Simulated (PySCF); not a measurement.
# UB3LYP/STO-3G run of GeH2Cl (SMILES [Cl][GeH2])

Aim: the vertical ionisation energy of GeH2Cl at UB3LYP/STO-3G, from 2 runs. Input form: a Python script.

Program for the calculation: PySCF 2.14.0.

4 further runs of the same task are left out: 4 set aside as unsound or not needed.

### 1 The system as given

GeH2Cl has 4 atoms, charge 0, and is taken as a doublet. SMILES: `[Cl][GeH2]`. The shape is that of a PBE0-D4/def2-TZVP optimisation.

Bond lengths: Cl1–Ge2 2.156 Å, Ge2–H3 1.546 Å, Ge2–H4 1.546 Å. Angles: Cl1–Ge2–H3 106.8°, Cl1–Ge2–H4 106.8°, H3–Ge2–H4 112.3°.

### 2 A single-point energy at UB3LYP/STO-3G

Input file job.py:

```python
from pyscf import gto, dft

system = gto.Mole()
system.atom = '''
Cl    -2.953453     0.576744     1.877443
Ge     0.201634    -0.852455    -0.267585
H      0.137383     0.490573    -2.861423
H      2.614247    -0.214862     1.251566
'''
system.verbose = 4
system.spin = 1
system.charge = 0
system.unit = 'bohr'
system.basis = 'sto-3g'
system.max_memory = 1860
system.build()

myscf = dft.UKS(system)
myscf.xc = 'b3lyp'
myscf.conv_tol = 1e-10
myscf.grids.level = 5
myscf.kernel()
if not myscf.converged:
    myscf = myscf.newton().run(myscf.mo_coeff, myscf.mo_occ)

energy = myscf.e_tot
print('Final energy', energy)
```

Started as:

```bash
$ OMP_NUM_THREADS=1 python job.py
```

Output:

```text
PySCF version 2.14.0

[INPUT] num. atoms = 4
[INPUT] num. electrons = 51
[INPUT] charge = 0
[INPUT] spin (= nelec alpha-beta = 2S) = 1
[INPUT] symmetry False subgroup None
[INPUT] Mole.unit = bohr
[INPUT] Symbol           X                Y                Z      unit          X                Y                Z       unit  Magmom
[INPUT]  1 Cl    -1.562900021123   0.305199781335   0.993500050401 AA   -2.953453000000   0.576744000000   1.877443000000 Bohr   0.0
[INPUT]  2 Ge     0.106700117747  -0.451099759335  -0.141599883984 AA    0.201634000000  -0.852455000000  -0.267585000000 Bohr   0.0
[INPUT]  3 H      0.072699952768   0.259600051893  -1.514199842402 AA    0.137383000000   0.490573000000  -2.861423000000 Bohr   0.0
[INPUT]  4 H      1.383399936116  -0.113700073893   0.662300205162 AA    2.614247000000  -0.214862000000   1.251566000000 Bohr   0.0

[... 41 lines left out ...]
WARN: HOMO -0.396950314576202 >= LUMO -0.396950314576204
[... 42 lines left out ...]
converged SCF energy = -2509.40709804515  <S^2> = 0.75059331  2S+1 = 2.0005932
Final energy -2509.4070980451506
```

Wall time 6 s (1 thread of Arm Neoverse V2, shared host); peak memory 0.25 GiB.

### 3 The singlet cation at the same level

Input file input.py:

```python
from pyscf import gto, dft

system = gto.M(
    atom=[
    ('Cl', (-1.562900, 0.305200, 0.993500)),
    ('Ge', (0.106700, -0.451100, -0.141600)),
    ('H', (0.072700, 0.259600, -1.514200)),
    ('H', (1.383400, -0.113700, 0.662300)),
],
    charge=1,
    max_memory=1860,
    verbose=3,
    basis='sto-3g',
)

mf = dft.RKS(system)
mf.xc = 'b3lyp'
mf.conv_tol = 1e-10
mf.grids.level = 5
mf.kernel()
if not mf.converged:
    mf = mf.newton().run(mf.mo_coeff, mf.mo_occ)

e_tot = mf.e_tot
print('Final energy', e_tot)
```

Started as:

```bash
$ OMP_NUM_THREADS=1 python input.py
```

Output:

```text
converged SCF energy = -2509.1364161792
Final energy -2509.1364161792017
```

It took 3.6 s on 1 thread of Arm Neoverse V2, shared host; peak memory 0.24 GiB.

### 4 Outcome

At UB3LYP/STO-3G:

```
                                          quantity           value
                      doublet GeH2Cl: total energy  -2509.40710 Eh
                     doublet GeH2Cl: dipole moment          2.43 D
doublet GeH2Cl: HOMO energy (highest over α and β)        -4.17 eV
 doublet GeH2Cl: LUMO energy (lowest over α and β)        -1.02 eV
                              doublet GeH2Cl: ⟨S²⟩           0.751
                      singlet cation: total energy  -2509.13642 Eh
                       singlet cation: HOMO energy       -13.77 eV
                       singlet cation: LUMO energy       -10.43 eV
                     singlet cation: HOMO–LUMO gap         3.33 eV
vertical ionisation energy (to the singlet cation)        7.366 eV
```

The vertical ionisation energy comes to 7.37 eV (711 kJ/mol). Only the singlet of the ionised species was computed; a triplet could lie lower. In a minimal basis such a difference can be off by several eV, whatever the method. Mulliken charges (doublet GeH2Cl) run from -0.31 on Cl1 to +0.45 on Ge2; they depend strongly on the basis. Mulliken charges (singlet cation) run from -0.01 on Cl1 to +0.89 on Ge2.
